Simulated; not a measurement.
# Be2C: properties of a relaxed candidate

Computed with an electronic-structure code (DFT PBE, scalar-relativistic, plane waves, PAW, unless a step's input says otherwise).

### 1 The structure to begin with

It takes space group P4_122 (No. 91, tetragonal). The conventional cell has a = 6.396 Å, b = 6.396 Å, c = 5.006 Å, α = 90.00°, β = 90.00°, γ = 90.00°. Around Be (site symmetry 2) lie 2 C at 1.64 Å. Around C (site symmetry 2) lie 4 Be at 1.64 Å.

As a file:

```
CELL_PARAMETERS angstrom
6.39577 0.00000 0.00000
0.00000 6.39577 0.00000
0.00000 0.00000 5.00583
ATOMIC_POSITIONS crystal
Be 0.50000 0.02248 0.50000
Be 0.50000 0.97752 0.00000
Be 0.17618 0.17618 0.87500
Be 0.17618 0.82382 0.62500
Be 0.82382 0.17618 0.12500
Be 0.82382 0.82382 0.37500
Be 0.97752 0.50000 0.75000
Be 0.02248 0.50000 0.25000
C 0.33546 0.00000 0.75000
C 0.66454 0.00000 0.25000
C 0.00000 0.33546 0.00000
C 0.00000 0.66454 0.50000
```

It is the end of an earlier relaxation with the same method, from an invented guess; it needn't be the stable form of this composition. At a tolerance of 0.02 Å it has space group P4_122 (No. 91); it has 17.06 Å³/atom, an uncorrected energy of +0.32 eV/atom over the elements.

### 2 Bands, states and charges

The input, input.yaml:

```yaml
crystal:
  lattice:
    - [6.3957668149, 0.0, 0.0]
    - [0.0, 6.3957668149, 0.0]
    - [0.0, 0.0, 5.0058310892]
  atoms:
    - { symbol: Be, position: [0.5, 0.0224836628, 0.5] }
    - { symbol: Be, position: [0.5, 0.9775163372, 0.0] }
    - { symbol: Be, position: [0.1761792859, 0.1761792859, 0.875] }
    - { symbol: Be, position: [0.1761792859, 0.8238207141, 0.625] }
    - { symbol: Be, position: [0.8238207141, 0.1761792859, 0.125] }
    - { symbol: Be, position: [0.8238207141, 0.8238207141, 0.375] }
    - { symbol: Be, position: [0.9775163372, 0.5, 0.75] }
    - { symbol: Be, position: [0.0224836628, 0.5, 0.25] }
    - { symbol: C, position: [0.3354584866, 0.0, 0.75] }
    - { symbol: C, position: [0.6645415134, 0.0, 0.25] }
    - { symbol: C, position: [0.0, 0.3354584866, 0.0] }
    - { symbol: C, position: [0.0, 0.6645415134, 0.5] }
basis:
  ecutwfc: 420
kpoints:
  mp_grid: { grid: [4, 4, 6] }
  band_path:
    path:
      - [[0.0, 0.0, 0.0], [0.0, 0.5, 0.0], [0.5, 0.5, 0.0], [0.0, 0.0, 0.0], [0.0, 0.0, 0.5], [0.0, 0.5, 0.5], [0.5, 0.5, 0.5], [0.0, 0.0, 0.5]]
      - [[0.0, 0.5, 0.0], [0.0, 0.5, 0.5]]
      - [[0.5, 0.5, 0.0], [0.5, 0.5, 0.5]]
    npoints: 10
hamiltonian:
  xc: pbe
scf:
  occupations: { method: gaussian, width: 0.02 }
  n_extra_bands: 30
output:
  forces: true
  stress: true
  eigenvalues: true
  populations: true
  dos: { projected: true, de: 0.02, nscf_kmesh: { grid: [6, 6, 9] } }
  bader: false
  write_density: true
  write_potential: true
  elf: true
  volumetric_format: npy
```

Run with:

```bash
> dft run input.yaml --threads 1 --pin off --max-ram 2560MiB --backend cpu --events-out ev --progress --plain --runs-dir out
```

What time and memory should one allow on 1 thread of AMD EPYC 7R43 (Zen 3), shared host?

About 99 s, with a peak of 0.72 GiB.
